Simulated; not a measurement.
**interstitial Al in Si: molecular dynamics**

The plan is to see whether the interstitial stays in its void or moves on. The start is relaxed first. Runs: 300 steps of 2 fs at constant energy, with velocities drawn for 3000 K; 150 steps of 2 fs under a Nosé-Hoover thermostat at 2100 K. The host cell (diamond) has 16 atoms; the extra atom is the last.

All numbers below are computed with an electronic-structure code (DFT PBEsol, plane waves, PAW, scalar-relativistic, collinear spin).

### Step 1. The system as given

The cell holds 17 atoms (AlSi16): a = 7.679 Å, b = 7.679 Å, c = 7.679 Å, α = 60.00°, β = 60.00°, γ = 60.00°.

Its coordinates follow in the input file.

### Step 2. Relaxing the start

Contents of input.yaml:

```yaml
crystal:
  lattice:
    - [0.0, 5.43, 5.43]
    - [5.43, 0.0, 5.43]
    - [5.43, 5.43, 0.0]
  atoms:
    - { symbol: Si, position: [0.0, 0.0, 0.0] }
    - { symbol: Si, position: [0.125, 0.125, 0.125] }
    - { symbol: Si, position: [0.0, 0.0, 0.5] }
    - { symbol: Si, position: [0.125, 0.125, 0.625] }
    - { symbol: Si, position: [0.0, 0.5, 0.0] }
    - { symbol: Si, position: [0.125, 0.625, 0.125] }
    - { symbol: Si, position: [0.0, 0.5, 0.5] }
    - { symbol: Si, position: [0.125, 0.625, 0.625] }
    - { symbol: Si, position: [0.5, 0.0, 0.0] }
    - { symbol: Si, position: [0.625, 0.125, 0.125] }
    - { symbol: Si, position: [0.5, 0.0, 0.5] }
    - { symbol: Si, position: [0.625, 0.125, 0.625] }
    - { symbol: Si, position: [0.5, 0.5, 0.0] }
    - { symbol: Si, position: [0.625, 0.625, 0.125] }
    - { symbol: Si, position: [0.5, 0.5, 0.5] }
    - { symbol: Si, position: [0.625, 0.625, 0.625] }
    - { symbol: Al, position: [0.8820739, 0.8667391, 0.8678795], spin: 1.0 }
magnetization:
  spin_polarized: true
basis:
  ecutwfc: 420.0
kpoints:
  mp_grid: { grid: [2, 2, 2] }
hamiltonian:
  xc: pbesol
  pseudopotentials: { kind: paw, paw: { folder: soft_1 } }
scf:
  occupations: { method: fermi_dirac, width: 0.02 }
  lower_state_search: "off"
relax:
  f_tol: 0.08
  max_steps: 25
  adjacent_minimum: "off"
```

Run with:

```bash
dft run input.yaml --threads 1 --pin off --max-ram 3072MiB --backend cpu --events-out ev --progress --plain --runs-dir out
```

Log, cut to the lines that bear on the results:

```text
Warning: <dir> the record states the generating functional pbe (its physics header spells it `PBE`), which answers neither for hamiltonian.xc's functional nor for the pbesol family's — results may be inconsistent (PPs are generated against a specific XC)
[...]
Warning: RAYON_NUM_THREADS=1 ignored (pool sized by the plan → 1); use --threads N
[...]
Pseudopotentials: kind: paw
Pseudopotential: Si, paw, valence charge 4, recommended cutoff 420 eV (normal), <dir>
Pseudopotential: Al, paw, valence charge 3, recommended cutoff 420 eV (normal), <dir>
Functional definition: PBEsol
[...]
Crystal: 17 atoms, lattice volume = 320.206 Å³
Basis set: ecut = 420 eV, 6231 PW (Γ), exchange–correlation on 108×108×108 points (8 copies of the dense FFT grid, shifted against one another)
Bands: 51, of which v1, the nominal top of the filled ones, is band 34 counted from 1 (33 counted from 0)
Symmetry: 1 space group operations
Space group: P1 (ITA 1), of the structure as read, at distance tolerance 6.8e-5 Å
[...]
spin-set hold released at iteration 7 (site moments contracting): the magnetisation degrees of freedom join the quasi-Newton model from the next iteration; the mixer history was flushed
[...]
WARN: the starting moments were not kept: the SCF closed with an absolute magnetisation of 4.9e-3 μB, where they sum to 1 μB in size (1 site). That is at most 0.1 of that sum. Measured as dr2_m measures the in/out step, that magnetisation stands 7.2e-7 eV from none, at or under the [...]
relax step   1: F+E_penalty+E_count = -10464.60463660 eV  Δ(F+E_penalty+E_count) = +0.000e0 eV  max|allowed force component| = 1.216e0 eV/Å  Δτ_max = 0.0000 Å  (14 SCF iters, dr2 threshold 1.00e-4 eV, accepted)
[...]
Starting moments: Σ|m| = 1 μB on 1 of 17 sites; this step starts from the density that it was given
[...]
SCF iter   1: F=—  HF=-10464.946059 eV  |F-HF|=—  |Δ(HF+E_count)|=         —  Δρ=1.80e-3 (↑1.79e-3 ↓1.80e-3)  dr2=1.45e-1  dr2_m=1.78e-5  M=0.001 μB ∫|m|=0.006 μB  β_m=0.30  ethr=2.14e-4  ⟨swp⟩=1.3  Hψ=2890  notcnv=0  defer=166
[...]
spin=Collinear: Kerker preconditioning applied to the charge; magnetization (m = ρ↑ − ρ↓) channel mixes plain (no charge-response kernel on spin).
```

### Step 3. More of the same log: start relaxed

The log, continued:

```text
SCF iter   2: F=—  HF=-10464.929244 eV  |F-HF|=—  |Δ(HF+E_count)|=   1.68e-2  Δρ=1.28e-3 (↑1.27e-3 ↓1.28e-3)  dr2=7.48e-2  dr2_m=9.97e-6  M=0.001 μB ∫|m|=0.005 μB  β_m=0.65  ethr=2.14e-4  ⟨swp⟩=1.0  Hψ=650  notcnv=0  defer=166
SCF iter   3: F=—  HF=-10464.912587 eV  |F-HF|=—  |Δ(HF+E_count)|=   1.67e-2  Δρ=1.33e-4 (↑1.33e-4 ↓1.33e-4)  dr2=5.41e-4  dr2_m=1.85e-7  M=0.001 μB ∫|m|=0.001 μB  β_m=0.82  ethr=1.12e-4  ⟨swp⟩=3.0  Hψ=1206  notcnv=0  defer=166
SCF iter   4: F=—  HF=-10464.912609 eV  |F-HF|=—  |Δ(HF+E_count)|=   2.16e-5  Δρ=5.24e-5 (↑5.21e-5 ↓5.24e-5)  dr2=1.06e-4  dr2_m=1.31e-8  M=0.001 μB ∫|m|=0.001 μB  β_m=0.91  ethr=8.07e-7  ⟨swp⟩=2.0  Hψ=1294  notcnv=0  defer=166
SCF iter   5: F=-10464.912605 eV  HF=-10464.912605 eV  |F-HF|=1.80e-8  |Δ(HF+E_count)|=   3.75e-6  Δρ=1.40e-5 (↑1.39e-5 ↓1.40e-5)  dr2=5.37e-6  dr2_m=1.10e-9  M=0.001 μB ∫|m|=0.001 μB  ethr=1.38e-7  ⟨swp⟩=2.1  Hψ=2389  notcnv=0
the starting moments were not kept: the SCF closed with an absolute magnetisation of 6.7e-4 μB, where they sum to 1 μB in size (1 site). That is at most 0.1 of that sum. Measured as dr2_m measures the in/out step, that magnetisation stands 6.2e-9 eV from none, at or under the dr2_threshold of 9.2e-5 eV: it is no larger than a step whose dr2_m would equal this threshold.
SCF 2 converged in 5 iterations: F = -10464.912605 eV  dr2 = 5.37e-6
relax step   2: F+E_penalty+E_count = -10464.91260505 eV  Δ(F+E_penalty+E_count) = -3.080e-1 eV  max|allowed force component| = 4.645e-1 eV/Å  Δτ_max = 0.0596 Å  (5 SCF iters, dr2 threshold 9.24e-5 eV, accepted)
SCF iter   1: F=—  HF=-10464.961649 eV  |F-HF|=—  |Δ(HF+E_count)|=         —  Δρ=9.58e-4 (↑9.19e-4 ↓9.58e-4)  dr2=2.86e-2  dr2_m=3.15e-5  M=0.000 μB ∫|m|=0.007 μB  β_m=0.30  ethr=8.09e-4  ⟨swp⟩=4.2  Hψ=2073  notcnv=0  defer=165
preconditioner: auto → Kerker (q_TF=auto, 2.102 Å⁻¹)  [metal: Δε(μ)=0.005 eV  Ē_g=7.967 eV  σ=0.020 eV  W_gap=0.06  n_scr=58 (ndim 8)  ℏωp=17.0 eV  f_vac=0.000  D(μ)=6.23/eV (n_scr^D=26)]
spin=Collinear: Kerker preconditioning applied to the charge; magnetization (m = ρ↑ − ρ↓) channel mixes plain (no charge-response kernel on spin).
SCF iter   2: F=—  HF=-10464.957990 eV  |F-HF|=—  |Δ(HF+E_count)|=   3.66e-3  Δρ=6.83e-4 (↑6.52e-4 ↓6.83e-4)  dr2=1.43e-2  dr2_m=1.79e-5  M=0.000 μB ∫|m|=0.006 μB  β_m=0.65  ethr=4.26e-5  ⟨swp⟩=2.0  Hψ=987  notcnv=0  defer=166
SCF iter   3: F=—  HF=-10464.954735 eV  |F-HF|=—  |Δ(HF+E_count)|=   3.26e-3  Δρ=5.05e-5 (↑4.57e-5 ↓5.05e-5)  dr2=3.02e-5  dr2_m=3.73e-7  M=0.000 μB ∫|m|=0.001 μB  β_m=0.73  ethr=2.13e-5  ⟨swp⟩=2.8  Hψ=1189  notcnv=0  defer=166
SCF iter   4: F=—  HF=-10464.954716 eV  |F-HF|=—  |Δ(HF+E_count)|=   1.92e-5  Δρ=1.92e-5 (↑1.89e-5 ↓1.92e-5)  dr2=4.99e-6  dr2_m=6.54e-8  M=0.000 μB ∫|m|=0.001 μB  β_m=0.87  ethr=2.01e-8  ⟨swp⟩=4.8  Hψ=2559  notcnv=0
SCF iter   5: F=-10464.954715 eV  HF=-10464.954716 eV  |F-HF|=1.25e-7  |Δ(HF+E_count)|=   1.70e-7  Δρ=3.78e-6 (↑3.77e-6 ↓3.78e-6)  dr2=4.41e-7  dr2_m=1.79e-9  M=0.000 μB ∫|m|=0.000 μB  ethr=7.45e-9  ⟨swp⟩=1.5  Hψ=2095  notcnv=0
the starting moments were not kept: the SCF closed with an absolute magnetisation of 4.3e-4 μB, where they sum to 1 μB in size (1 site). That is at most 0.1 of that sum. Measured as dr2_m measures the in/out step, that magnetisation stands 2.5e-9 eV from none, at or under the dr2_threshold of 1.3e-5 eV: it is no larger than a step whose dr2_m would equal this threshold.
SCF 3 converged in 5 iterations: F = -10464.954715 eV  dr2 = 4.41e-7
relax step   3: F+E_penalty+E_count = -10464.95471539 eV  Δ(F+E_penalty+E_count) = -4.211e-2 eV  max|allowed force component| = 8.633e-2 eV/Å  Δτ_max = 0.0420 Å  (5 SCF iters, dr2 threshold 1.35e-5 eV, accepted)
SCF iter   1: F=—  HF=-10464.958045 eV  |F-HF|=—  |Δ(HF+E_count)|=         —  Δρ=3.70e-4 (↑3.51e-4 ↓3.70e-4)  dr2=1.50e-3  dr2_m=2.17e-5  M=0.000 μB ∫|m|=0.006 μB  β_m=0.30  ethr=1.20e-4  ⟨swp⟩=3.3  Hψ=1807  notcnv=0  defer=166
preconditioner: auto → Kerker (q_TF=auto, 2.102 Å⁻¹)  [metal: Δε(μ)=0.001 eV  Ē_g=7.967 eV  σ=0.020 eV  W_gap=0.01  n_scr=58 (ndim 8)  ℏωp=17.0 eV  f_vac=0.000  D(μ)=6.25/eV (n_scr^D=26)]
spin=Collinear: Kerker preconditioning applied to the charge; magnetization (m = ρ↑ − ρ↓) channel mixes plain (no charge-response kernel on spin).
SCF iter   2: F=—  HF=-10464.957938 eV  |F-HF|=—  |Δ(HF+E_count)|=   1.07e-4  Δρ=2.79e-4 (↑2.65e-4 ↓2.79e-4)  dr2=8.31e-4  dr2_m=1.23e-5  M=0.000 μB ∫|m|=0.005 μB  β_m=0.65  ethr=2.23e-6  ⟨swp⟩=1.4  Hψ=950  notcnv=0  defer=166
SCF iter   3: F=—  HF=-10464.957781 eV  |F-HF|=—  |Δ(HF+E_count)|=   1.57e-4  Δρ=1.70e-5 (↑1.70e-5 ↓1.54e-5)  dr2=4.81e-6  dr2_m=1.01e-7  M=0.000 μB ∫|m|=0.001 μB  β_m=0.75  ethr=1.24e-6  ⟨swp⟩=2.0  Hψ=997  notcnv=0  defer=166
SCF iter   4: F=—  HF=-10464.957752 eV  |F-HF|=—  |Δ(HF+E_count)|=   2.88e-5  Δρ=6.85e-6 (↑6.85e-6 ↓6.51e-6)  dr2=5.66e-7  dr2_m=2.31e-8  M=0.000 μB ∫|m|=0.001 μB  β_m=0.87  ethr=7.18e-9  ⟨swp⟩=2.1  Hψ=1190  notcnv=0  defer=166
iter 5 did not close the SCF: its close was put off for a magnetic moment that had not settled (scf_convergence_deferred on its scf_iter line)
SCF iter   5: F=-10464.957752 eV  HF=-10464.957752 eV  |F-HF|=1.09e-8  |Δ(HF+E_count)|=   9.53e-8  Δρ=1.15e-6 (↑1.12e-6 ↓1.15e-6)  dr2=3.74e-8  dr2_m=3.79e-10  M=0.000 μB ∫|m|=0.000 μB  β_m=0.94  ethr=1.49e-10  ⟨swp⟩=4.7  Hψ=2476  notcnv=0
SCF iter   6: F=-10464.957752 eV  HF=-10464.957752 eV  |F-HF|=8.91e-10  |Δ(HF+E_count)|=   3.26e-9  Δρ=2.95e-7 (↑2.89e-7 ↓2.95e-7)  dr2=2.89e-9  dr2_m=1.09e-11  M=0.000 μB ∫|m|=0.000 μB  ethr=5.58e-11  ⟨swp⟩=1.7  Hψ=2096  notcnv=0
the starting moments were not kept: the SCF closed with an absolute magnetisation of 2.0e-4 μB, where they sum to 1 μB in size (1 site). That is at most 0.1 of that sum. Measured as dr2_m measures the in/out step, that magnetisation stands 6.1e-10 eV from none, at or under the dr2_threshold of 1.0e-7 eV: it is no larger than a step whose dr2_m would equal this threshold.
SCF 4 converged in 6 iterations: F = -10464.957752 eV  dr2 = 2.89e-9
relax step   4: F+E_penalty+E_count = -10464.95775215 eV  Δ(F+E_penalty+E_count) = -3.037e-3 eV  max|allowed force component| = 1.449e-2 eV/Å  Δτ_max = 0.0243 Å  (6 SCF iters, accepted)
SCF converged after 6 iterations
Magnetization: 0.0002 μB (33.5001 up, 33.4999 down)
Absolute magnetization: 0.0002 μB (∫|ρ↑−ρ↓|, with the PAW one-centre terms)
Spin contamination: 0.0000 ħ² per cell (⟨S²⟩ above its minimum at these occupations)
Per-site moments (μB) at R_I (Å): [(3.4509301768802003e-6, 0.9359906428104078), (3.1761503965379393e-7, 0.9359415284997035), (3.36797304528076e-6, 0.9359457967960485), (3.0914717393067297e-6, 0.9698297579301817), (3.3582293056654013e-6, 0.9359415284997035), (3.112175618427467e-6, 0.9698100175891443), (1.5925725580747252e-6, 0.9596424157547533), (3.1350583777459327e-6, 0.9699419148243231), (3.4478962032192942e-6, 0.9359879280055846), (3.0056179979225434e-6, 0.9701243336763804), (1.556189514905657e-6, 0.9598191576069844), (3.1066364016885906e-6, 0.9698510018854741), (1.5581344189336813e-6, 0.959788741571049), (3.1025772324877056e-6, 0.9698335659928736), (1.5907052922610962e-6, 0.9596543534123522), (-1.0848026928100293e-7, 0.9596424157547533), (-7.406607656581605e-7, 1.0037553649260287)]
Free energy (F): -10464.957752 eV
Harris-Foulkes:  -10464.957752 eV  (|F-HF|=8.91e-10)
Internal energy: -10464.950805 eV  (E = F + TS)
E sigma→0 (E₀):  -10464.954279 eV
Entropy (-TS):   -0.006947 eV (-0.409 meV/atom)
Fermi energy:    7.138625 eV
--- Per-component energies (eV) ---
  E_band       = 106.987726
  E_kinetic    = 685.145600
  E_local      = -366.226173  (includes V_loc(G=0)·N_el)
  E_nonlocal   = 377.877025
  E_hartree    = 120.148848
  E_xc         = -936.723109
  E_vxc        = -800.263000  (∫ρ·V_xc dr)
  E_paw        = -8421.598194  (= ΣΔE_a)
  E_vpaw       = -29.844154  (= ΣTr[D̂ρ^β])
  E_aug_tail   = 0.000589  (compensation charges beyond the density's cutoff)
  E_ewald      = -1924.099502
  E_core_change = 0.524110  (= ΣΔE_core)
  E_smearing   = -0.006947  (= −TS)
  E_closure    = 0.000000  (closes the sum)
  Σ components = -10464.957752   (vs F -10464.957752, Δ=0.00e0)
--- Forces (eV/Å), atoms counted from 1 ---
  atom   1  Si     0.00066322     0.00089435     0.00058688
  atom   2  Si    -0.00060274     0.00019554    -0.00004431
  atom   3  Si    -0.00021460     0.00261041    -0.00239984
  atom   4  Si    -0.00054229     0.00449628     0.01161261
  atom   5  Si     0.00017644    -0.00239828     0.00259436
  atom   6  Si     0.00095618     0.01093837     0.00492135
  atom   7  Si    -0.00488788     0.00485716     0.00373014
  atom   8  Si    -0.01093135    -0.00076539     0.00126086
  atom   9  Si     0.00057998    -0.00034551    -0.00067749
  atom  10  Si     0.01448870    -0.00004884    -0.00113956
  atom  11  Si    -0.00047429    -0.00528377     0.00585989
  atom  12  Si     0.00033703    -0.01211133    -0.00486417
  atom  13  Si    -0.00118515     0.00626311    -0.00565004
  atom  14  Si     0.00184025    -0.00529618    -0.01144952
  atom  15  Si    -0.00535806    -0.00363539    -0.00472461
  atom  16  Si     0.00394807    -0.00073826     0.00022221
  atom  17  Al     0.00119041     0.00036735     0.00015993
  max |Σ_I F_I| component: 1.61e-5 eV/Å
--- Relaxed structure (4 steps of the walk, 4 accepted, 0 SCFs on fresh bases) ---
  F+E_penalty+E_count = -10464.95775215 eV   max|allowed force component| = 1.449e-2 eV/Å
  atoms:
    - { symbol: Si, position: [0.00475358483021527, 0.0037732124319256647, 0.0038472598509294064] }
    - { symbol: Si, position: [0.12565079967722897, 0.12424336462834074, 0.12437125873942462] }
    - { symbol: Si, position: [0.004827316772776713, 0.004038382629498916, 0.4862451235391499] }
    - { symbol: Si, position: [0.12660816779307485, 0.12601795684098052, 0.6231514276083375] }
    - { symbol: Si, position: [0.004846482575702138, 0.48611562379521744, 0.0041310243026859705] }
    - { symbol: Si, position: [0.12663424282004584, 0.6230575873470037, 0.12606180761563407] }
    - { symbol: Si, position: [-0.003714664972231857, 0.5009500875526147, 0.5009858159657342] }
    - { symbol: Si, position: [0.12672464059923644, 0.6231749504466717, 0.6232955220374796] }
    - { symbol: Si, position: [0.4875411035256496, 0.0037814850989075777, 0.003854200297732313] }
    - { symbol: Si, position: [0.6240917975896774, 0.12587488192239937, 0.12589184220549055] }
    - { symbol: Si, position: [0.5015800134870383, -0.004189183297781007, 0.5009510449998547] }
    - { symbol: Si, position: [0.6241657981083497, 0.126009518435316, 0.6231425106318191] }
    - { symbol: Si, position: [0.5015894170571454, 0.5009254468518206, -0.004182819058155984] }
    - { symbol: Si, position: [0.6241902212725675, 0.623048816202297, 0.12605317564486207] }
    - { symbol: Si, position: [0.5017027904532232, 0.500949925038771, 0.5009863614101006] }
    - { symbol: Si, position: [0.6252491628393837, 0.6247062881294516, 0.6247244151089496] }
    - { symbol: Al, position: [0.8756330255709173, 0.8742607559465645, 0.874369529099973] }
```

Wall time 28 s (1 thread of Intel Xeon 6975P-C (Granite Rapids), shared host); peak memory 0.69 GiB.

Step by step:

```
step  energy from step 1 (eV/cell)  largest force component (eV/Å)
   1                        0.0000                          1.2161
   2                       -0.3080                          0.4645
   3                       -0.3501                          0.0863
   4                       -0.3531                          0.0145
```

Step 1 is the start.

The largest move, 0.09 Å, is shared by several atoms, Si5 among them.

### Step 4. Run 1

300 steps of 2 fs at constant energy, with velocities drawn for 3000 K, from the relaxed start.

Contents of input.yaml:

```yaml
crystal:
  lattice:
    - [0.0, 5.43, 5.43]
    - [5.43, 0.0, 5.43]
    - [5.43, 5.43, 0.0]
  atoms:
    - { symbol: Si, position: [0.00475358, 0.00377321, 0.00384726] }
    - { symbol: Si, position: [0.1256508, 0.12424336, 0.12437126] }
    - { symbol: Si, position: [0.00482732, 0.00403838, 0.48624512] }
    - { symbol: Si, position: [0.12660817, 0.12601796, 0.62315143] }
    - { symbol: Si, position: [0.00484648, 0.48611562, 0.00413102] }
    - { symbol: Si, position: [0.12663424, 0.62305759, 0.12606181] }
    - { symbol: Si, position: [-0.00371466, 0.50095009, 0.50098582] }
    - { symbol: Si, position: [0.12672464, 0.62317495, 0.62329552] }
    - { symbol: Si, position: [0.4875411, 0.00378149, 0.0038542] }
    - { symbol: Si, position: [0.6240918, 0.12587488, 0.12589184] }
    - { symbol: Si, position: [0.50158001, -0.00418918, 0.50095104] }
    - { symbol: Si, position: [0.6241658, 0.12600952, 0.62314251] }
    - { symbol: Si, position: [0.50158942, 0.50092545, -0.00418282] }
    - { symbol: Si, position: [0.62419022, 0.62304882, 0.12605318] }
    - { symbol: Si, position: [0.50170279, 0.50094993, 0.50098636] }
    - { symbol: Si, position: [0.62524916, 0.62470629, 0.62472442] }
    - { symbol: Al, position: [0.87563303, 0.87426076, 0.87436953] }
magnetization:
  spin_polarized: true
basis:
  ecutwfc: 420.0
kpoints:
  mp_grid: { grid: [2, 2, 2] }
hamiltonian:
  xc: pbesol
  pseudopotentials: { kind: paw, paw: { folder: soft_1 } }
scf:
  occupations: { method: fermi_dirac, width: 0.02 }
  lower_state_search: "off"
md:
  timestep: 2
  n_steps: 300
  ensemble: nve
  temperature: 3000.0
  initial_velocities: maxwell_boltzmann
  seed: 876831
```

Run with:

```bash
dft run input.yaml --threads 1 --pin off --max-ram 3072MiB --backend cpu --events-out ev --progress --plain --runs-dir out
```

Log, cut to the lines that bear on the results:

```text
Warning: md: disabling space-group detection — thermal motion breaks the input geometry's symmetry, so no spatial operation reduces the k-mesh or symmetrises the density; time reversal is kept, so that k and −k are solved as one point where they differ and the mesh holds both, and exact [...]
Warning: <dir> the record states the generating functional pbe (its physics header spells it `PBE`), which answers neither for hamiltonian.xc's functional nor for the pbesol family's — results may be inconsistent (PPs are generated against a specific XC)
[...]
Warning: RAYON_NUM_THREADS=1 ignored (pool sized by the plan → 1); use --threads N
[...]
[... 1 set-up line as earlier in the session ...]
[...]
k-points: 8
[...]
SCF iter   1: F=—  HF=-10467.028823 eV  |F-HF|=—  |Δ(HF+E_count)|=         —  Δρ=2.27e-2 (↑2.27e-2 ↓2.27e-2)  dr2=6.93e0  dr2_m=0.00e0  M=0.000 μB ∫|m|=0.000 μB  β_m=0.30  ethr=3.10e-3  ⟨swp⟩=9.5  Hψ=2396  notcnv=0  defer=17
[...]
spin=Collinear: Resta preconditioning applied to the charge; magnetization (m = ρ↑ − ρ↓) channel mixes plain (no charge-response kernel on spin).
[...]
md step     0: t =     0.00 fs  T =  3000.0 K  F+E_penalty+E_count = -10464.95775214 eV  E_kin = 6.204480 eV  conserved = -10458.75327219 eV  (11 SCF iters)
[...]
md step     3: t =     6.00 fs  T =  2551.2 K  F+E_penalty+E_count = -10464.02588532 eV  E_kin = 5.276294 eV  conserved = -10458.74959123 eV  (6 SCF iters)
md step     4: t =     8.00 fs  T =  2240.7 K  F+E_penalty+E_count = -10463.37888896 eV  E_kin = 4.634219 eV  conserved = -10458.74466969 eV  (6 SCF iters)
```

### Step 5. More of the same log: dynamics from the start

Output, continued, cut to the lines that bear on the results:

```text
md step     5: t =    10.00 fs  T =  1901.4 K  F+E_penalty+E_count = -10462.67077024 eV  E_kin = 3.932365 eV  conserved = -10458.73840476 eV  (7 SCF iters)
[...]
md step    20: t =    40.00 fs  T =  1613.6 K  F+E_penalty+E_count = -10462.07653399 eV  E_kin = 3.337121 eV  conserved = -10458.73941306 eV  (7 SCF iters)
[...]
  atom   4  Si    -0.85201269     0.56649389    -1.09591054
  atom   5  Si    -0.61101554    -0.97864899     0.08839642
  atom   6  Si     0.69311777     0.11892460    -0.32009069
  atom   7  Si     0.57460642     0.20156928     1.79042109
  atom   8  Si     0.45293468    -0.02965781    -0.98080873
[...]
--- MD trajectory: 300 steps, t = 0.0 → 600.0 fs ---
  final state: T = 1048.5 K   F+E_penalty+E_count = -10460.90812075 eV   E_kin = 2.168481 eV
  conserved energy: peak-to-peak 2.655e-2 eV (1.562e-3 eV/atom) over 600.0 fs
```

Wall time 15 min (1 thread of Intel Xeon 6975P-C (Granite Rapids), shared host); peak memory 0.7 GiB.

[end of part 1 of 3]
